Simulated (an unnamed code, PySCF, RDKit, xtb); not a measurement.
# Solving C3H11BKN, step by step, part 3 of 3

Task: start from the formula C3H11BKN, draw up candidate structures, narrow them down in stages, and characterise the one that lies lowest at 298.15 K.

xtb, the unnamed code and PySCF; isolated molecules.

### 17 NMR shieldings (GIAO PBE0/pcSseg-1)

An in-house driver calls PySCF's response routines at GIAO PBE0/pcSseg-1; it has no typed input.

Output:

```text
coarse grid: 14640 points
cycle   1  E = -799.8586028999  dE =  1.369e-01  |g| = 6.966e-01  |ddm| = 3.425e+00
cycle   2  E = -799.6959661285  dE =  1.626e-01  |g| = 1.051e+00  |ddm| = 1.998e+00
cycle   3  E = -799.9949539145  dE = -2.990e-01  |g| = 1.012e-01  |ddm| = 1.281e+00
cycle   4  E = -799.9967236598  dE = -1.770e-03  |g| = 5.081e-02  |ddm| = 1.239e-01
cycle   5  E = -799.9973245292  dE = -6.009e-04  |g| = 5.842e-03  |ddm| = 4.889e-02
cycle   6  E = -799.9973320929  dE = -7.564e-06  |g| = 1.965e-03  |ddm| = 7.009e-03
final grid: 127600 points
cycle   7  E = -800.0150556145  dE = -4.387e-05  |g| = 8.859e-03  |ddm| = 2.917e-02
cycle   8  E = -800.0150422493  dE =  1.337e-05  |g| = 1.148e-02  |ddm| = 2.035e-02
cycle   9  E = -800.0150757863  dE = -3.354e-05  |g| = 7.095e-04  |ddm| = 1.135e-02
cycle  10  E = -800.0150758646  dE = -7.829e-08  |g| = 3.177e-04  |ddm| = 8.119e-04
cycle  11  E = -800.0150758861  dE = -2.149e-08  |g| = 5.778e-05  |ddm| = 3.010e-04
cycle  12  E = -800.0150758869  dE = -7.462e-10  |g| = 1.481e-05  |ddm| = 7.590e-05
converged SCF energy = -800.0150758869

GIAO shielding tensors (ppm)
atom      isotropic    diamagn.    paramagn.     s11        s22        s33       span
  0 C      169.288     245.027     -75.738    157.888    164.319    185.659     27.771
  1 C      155.867     247.838     -91.971    140.765    157.887    168.949     28.184
  2 C      173.893     248.898     -75.005    157.388    178.545    185.747     28.359
  3 B      118.240     183.896     -65.656    109.460    115.330    129.931     20.471
  4 K     1231.020    1328.323     -97.303   1203.054   1207.688   1282.318     79.264
  5 N      219.037     308.215     -89.178    191.900    232.068    233.143     41.242
  6 H       30.242      29.478       0.764     25.847     28.254     36.626     10.779
  7 H       30.529      30.447       0.082     25.630     30.352     35.605      9.975
  8 H       30.341      29.196       1.145     25.339     27.781     37.902     12.562
  9 H       32.820      32.985      -0.164     28.849     33.056     36.556      7.707
 10 H       30.828      32.096      -1.267     26.585     30.589     35.311      8.726
 11 H       28.796      30.441      -1.645     25.958     28.948     31.482      5.525
 12 H       31.538      30.019       1.518     28.000     28.631     37.983      9.984
 13 H       33.506      31.718       1.789     30.555     33.081     36.883      6.329
 14 H       30.634      30.611       0.023     26.263     28.661     36.979     10.717
 15 H       31.685      29.912       1.773     25.383     28.439     41.234     15.850
 16 H       31.675      29.875       1.800     25.313     28.827     40.885     15.573
```

Isotropic shieldings (absolute, not shifts):

| atoms | shielding (ppm) |
| --- | --- |
| C1 | 169.3 |
| C2 | 155.9 |
| C3 | 173.9 |
| B4 | 118.2 |
| K5 | 1231.0 |
| N6 | 219.0 |
| H7 | 30.24 |
| H8 | 30.53 |
| H9 | 30.34 |
| H10 | 32.82 |
| H11 | 30.83 |
| H12 | 28.80 |
| H13 | 31.54 |
| H14 | 33.51 |
| H15 | 30.63 |
| H16 | 31.69 |
| H17 | 31.68 |

### 18 The cation at the same geometry (PBE0/def2-SVPD)

Contents of input.yaml:

```yaml
crystal:
  periodic: [false, false, false]
  atoms:
    - {symbol: C, position_ang: [0.682132, 1.513550, 0.777049]}
    - {symbol: C, position_ang: [0.281563, 0.057891, 0.482409]}
    - {symbol: C, position_ang: [0.940582, -0.023101, -2.205122]}
    - {symbol: B, position_ang: [1.194185, -0.655879, -0.696288]}
    - {symbol: K, position_ang: [-1.465027, -1.680451, -1.403167]}
    - {symbol: N, position_ang: [0.905532, -2.233453, -0.713074]}
    - {symbol: H, position_ang: [1.740316, 1.564448, 1.058176]}
    - {symbol: H, position_ang: [0.557082, 2.146005, -0.111584]}
    - {symbol: H, position_ang: [0.096655, 1.967889, 1.589006]}
    - {symbol: H, position_ang: [-0.818133, 0.075748, 0.277759]}
    - {symbol: H, position_ang: [0.372221, -0.521519, 1.418786]}
    - {symbol: H, position_ang: [2.377585, -0.457389, -0.414975]}
    - {symbol: H, position_ang: [1.443001, -0.609488, -2.992388]}
    - {symbol: H, position_ang: [-0.111425, 0.110041, -2.552636]}
    - {symbol: H, position_ang: [1.363021, 0.988287, -2.267098]}
    - {symbol: H, position_ang: [1.572908, -2.670548, -1.351036]}
    - {symbol: H, position_ang: [1.155980, -2.612453, 0.201889]}
basis:
  gaussian: {orbitals: def2-SVPD}
total_charge: 1
magnetization: {spin_polarized: true, initial_magnetization: 1}
hamiltonian: {xc: pbe0}
```

Launch:

```console
$ dft run input.yaml --threads 2 --pin off --max-ram 4350MiB --events-out events.jsonl --progress --plain --runs-dir runs
```

Output (excerpt; [...] marks lines left out):

```text
Warning: RAYON_NUM_THREADS=2 ignored (pool sized by the plan → 2); use --threads N
[... 2 set-up lines as earlier in the session ...]
[...]
1874 factors; their error is unknown
[...]
mean field -21758.81770715 eV, -799.6218020816 hartree, gradient 2.7e-5 eV, S^2 0.756729; 2 other end points of the search recorded, 0 dependent functions left out
reference -21758.81775454 eV, -799.6218038229 hartree; 30, 29 occupied and 185, 186 virtual orbitals, 1874 factors
Total energy: -21758.81775454 eV, -799.6218038229 hartree
```

Wall time 17 s (2 threads of Intel Xeon Platinum 8488C (Sapphire Rapids), shared host); peak memory 0.93 GiB.

Difference from the parent: 7.52 eV.

### 19 The anion at the same geometry (PBE0/def2-SVPD)

input.yaml, as its differences from that of step 18:

```diff
@@ -21,5 +21,11 @@
 basis:
-  gaussian: {orbitals: def2-SVPD}
-total_charge: 1
-magnetization: {spin_polarized: true, initial_magnetization: 1}
-hamiltonian: {xc: pbe0}
+  gaussian:
+    orbitals: def2-SVPD
+total_charge: -1
+magnetization:
+  spin_polarized: true
+  initial_magnetization: 1
+hamiltonian:
+  xc: pbe0
+scf:
+  lower_state_search: "off"
```

Launch:

```console
$ dft run input.yaml --threads 2 --pin off --max-ram 4350MiB --events-out events.jsonl --progress --plain --runs-dir runs
```

Output (excerpt; [...] marks lines left out):

```text
Warning: RAYON_NUM_THREADS=2 ignored (pool sized by the plan → 2); use --threads N
[... 2 set-up lines as earlier in the session ...]
[...]
1874 factors; their error is unknown
[...]
mean field -21766.77823860 eV, -799.9143462165 hartree, gradient 8.4e-6 eV, S^2 0.750034; 0 other end points of the search recorded, 0 dependent functions left out
reference -21766.77832361 eV, -799.9143493406 hartree; 31, 30 occupied and 184, 185 virtual orbitals, 1874 factors
Total energy: -21766.77832361 eV, -799.9143493406 hartree
Checks for a lower state left out: stability, starts, cluster_reference, orbital_swaps, neighbouring_geometries, increment
```

Wall time 7.8 s (2 threads of Intel Xeon Platinum 8488C (Sapphire Rapids), shared host); peak memory 0.82 GiB.

Parent less the species with the added electron: 0.45 eV.

### 20 The triplet at the same geometry (PBE0/def2-SVPD)

Contents of input.yaml:

```yaml
crystal:
  periodic: [false, false, false]
  atoms:
    - symbol: C
      position_ang: [0.682132, 1.513550, 0.777049]
    - symbol: C
      position_ang: [0.281563, 0.057891, 0.482409]
    - symbol: C
      position_ang: [0.940582, -0.023101, -2.205122]
    - symbol: B
      position_ang: [1.194185, -0.655879, -0.696288]
    - symbol: K
      position_ang: [-1.465027, -1.680451, -1.403167]
    - symbol: N
      position_ang: [0.905532, -2.233453, -0.713074]
    - symbol: H
      position_ang: [1.740316, 1.564448, 1.058176]
    - symbol: H
      position_ang: [0.557082, 2.146005, -0.111584]
    - symbol: H
      position_ang: [0.096655, 1.967889, 1.589006]
    - symbol: H
      position_ang: [-0.818133, 0.075748, 0.277759]
    - symbol: H
      position_ang: [0.372221, -0.521519, 1.418786]
    - symbol: H
      position_ang: [2.377585, -0.457389, -0.414975]
    - symbol: H
      position_ang: [1.443001, -0.609488, -2.992388]
    - symbol: H
      position_ang: [-0.111425, 0.110041, -2.552636]
    - symbol: H
      position_ang: [1.363021, 0.988287, -2.267098]
    - symbol: H
      position_ang: [1.572908, -2.670548, -1.351036]
    - symbol: H
      position_ang: [1.155980, -2.612453, 0.201889]
basis:
  gaussian:
    orbitals: def2-SVPD
magnetization:
  spin_polarized: true
  initial_magnetization: 2
hamiltonian:
  xc: {name: PBE0}
```

Launch:

```console
$ dft run input.yaml --threads 2 --pin off --max-ram 4350MiB --events-out events.jsonl --progress --plain --runs-dir runs
```

Output (excerpt; [...] marks lines left out):

```text
Warning: RAYON_NUM_THREADS=2 ignored (pool sized by the plan → 2); use --threads N
[... 2 set-up lines as earlier in the session ...]
[...]
1874 factors; their error is unknown
[...]
mean field -21762.31887192 eV, -799.7504675136 hartree, gradient 2.8e-5 eV, S^2 2.007516; 5 other end points of the search recorded, 0 dependent functions left out
reference -21762.31896092 eV, -799.7504707843 hartree; 31, 29 occupied and 184, 186 virtual orbitals, 1874 factors
Total energy: -21762.31896092 eV, -799.7504707843 hartree
```

It took 20 s on 2 threads of Intel Xeon Platinum 8488C (Sapphire Rapids), shared host; peak memory 0.94 GiB.

It lies 4.01 eV above the singlet.

### 21 What came out

This closing draws on all 3 parts.

```
                                               quantity                                                                                  value
                                 lowest structure found                                  [CH3][CH]1[H][K]23[H][CH2][BH]12[NH2]3 ‡, singlet, C1
                                          next finalist         [CH3][CH]([CH3])[B]123[H][K]1([H]2)[NH2]3 ‡, singlet, 1.9 kcal/mol higher in G
              share at equilibrium, among the finalists                                                                                 96.1 %
                                                 funnel  103 starts, 101 minima at GFN2-xTB, 20 screening runs, 4 rescued, 6 relaxed, 4 ranked
harmonic wavenumbers, lowest and highest (B3LYP/6-31G*)                                                                       46 and 3509 cm⁻¹
                    rotational constants, same geometry                                                          0.1034, 0.05008, 0.04565 cm⁻¹
                         dipole moment (PBE0/def2-SVPD)                                                                                 8.66 D
                           HOMO energy (PBE0/def2-SVPD)                                                                               -5.53 eV
                           LUMO energy (PBE0/def2-SVPD)                                                                               -1.09 eV
                         HOMO–LUMO gap (PBE0/def2-SVPD)                                                                                4.44 eV
                 lowest excitation (TD-B3LYP/def2-SVPD)                                                                    3.47 eV (f = 0.071)
    lowest triplet excitation, same level, Tamm-Dancoff                                                                                3.33 eV
                             vertical ionisation energy                                                                                7.52 eV
                             vertical electron affinity                                                                                0.45 eV
                          vertical triplet less singlet                                                                               +4.01 eV
```

In words: The lowest structure found is `[CH3][CH]1[H][K]23[H][CH2][BH]12[NH2]3` ‡. The margin, 1.9 kcal/mol, is modest. MP2/def2-SVP already puts its bonding pattern lowest among the structures in one piece; B3LYP/6-31G* and HF/def2-SVP favour the singlet [CH3][CH]([CH3])[B]123[H][K]1([H]2)[NH2]3 ‡. 6 minima inside the window were never screened. Lowest found is not proven lowest: the search is finite, and each finalist counts with one conformer. Patterns outside the rules of the enumeration were met only by chance. Bonds to the alkali or alkaline-earth atom are largely ionic, and its place along soft bends is ill-defined.

‡ marks the bonded skeleton alone, with all bonds drawn single: no Lewis structure was assigned that passes a check against the bond lengths.
